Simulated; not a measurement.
**SiTe2 (1T sheet): nanoribbons**

The question, for SiTe2 (1T sheet): how edge energy and gap follow a ribbon's edge and width; the parent structure is relaxed first.

Computed with an electronic-structure code (DFT PBE, scalar-relativistic, plane waves, PAW, unless a step's input says otherwise).

### Step 1. The starting structure

It takes space group P-3m1 (No. 164, trigonal). Conventional cell: a = 3.265 Å, b = 3.265 Å, c = 18.000 Å, α = 90.00°, β = 90.00°, γ = 120.00°. Si (site symmetry -3m) has 6 Te at 2.32 Å in its first shell of neighbours. Te (site symmetry 3m) is surrounded by 3 Si at 2.32 Å.

Coordinates:

```
Si Te
1.0
     3.26514    0.00000    0.00000
    -1.63257    2.82769    0.00000
     0.00000    0.00000   18.00000
Si Te
1 2
Direct
  0.33333 0.66667 0.50000
  0.66667 0.33333 0.57472
  0.00000 0.00000 0.42528
```

### Step 2. A first look at the start

Input file input.yaml:

```yaml
crystal:
  lattice:
    - [3.265137, 0.0, 0.0]
    - [-1.632569, 2.827692, 0.0]
    - [0.0, 0.0, 18.0]
  atoms:
    - { symbol: Si, position: [0.33333333, 0.66666667, 0.5] }
    - { symbol: Te, position: [0.66666667, 0.33333333, 0.57471675] }
    - { symbol: Te, position: [0.0, 0.0, 0.42528325] }
  periodic: [true, true, false]
basis:
  ecutwfc: 420
kpoints:
  mp_grid: { grid: [6, 6, 1] }
hamiltonian:
  xc: pbe
scf:
  occupations: { method: gaussian, width: 0.1 }
output:
  forces: true
  stress: true
  eigenvalues: true
```

The run is started by

```console
$ dft run input.yaml --threads 4 --pin off --max-ram 11264MiB --backend cpu --events-out ev --progress --plain --runs-dir out
```

What it wrote, shortened:

```text
[...]
SCF converged after 7 iterations
Free energy (F): -14590.525312 eV
[...]
E sigma→0 (E₀):  -14590.520609 eV
Entropy (-TS):   -0.009405 eV (-3.135 meV/atom)
Fermi energy:    -4.210546 eV
[...]
--- Forces (eV/Å), atoms counted from 1 ---
  atom   1  Si     0.00000000    -0.00000000     0.00000000
  atom   2  Te     0.00000000     0.00000000     8.48568190
  atom   3  Te    -0.00000000     0.00000000    -8.48568190
[...]
--- 2D stress c σ (N/m, compression-positive) ---
       45.053329      -0.000000       0.000000
       -0.000000      45.053329       0.000000
        0.000000       0.000000       0.000000
  P = ½ c Tr σ = 45.0533 N/m
--- Band table (eV; the first three rows and the last of 7) ---
  k-point 0: bands = ["-41.6421", "-41.6421", "-41.6343", "-41.6343", "-41.5643", "-41.5643", "-41.5432", "-41.5368", "-41.5368", "-41.5362", "-22.2469", "-18.4870", "-11.7420", "-7.1410", "-5.1480", "-5.1480", "-4.4851", "-4.4851", "-1.2105 (-1.2107°)", "-0.5543 (-0.5549°)", "-0.4159", "0.5017"]
[...]
  ° read free of the cell's end (the report's vacuum.weakly_bound_levels)
```

Wall time 1.4 s (4 threads of AMD EPYC 7R43 (Zen 3), shared host); peak memory 0.6 GiB.

From the probe: largest force 8.49 eV/Å, gap on this mesh none (metal). Stress or forces are large, so a loose relaxation on a coarse mesh comes first.

[end of part 1 of 4]
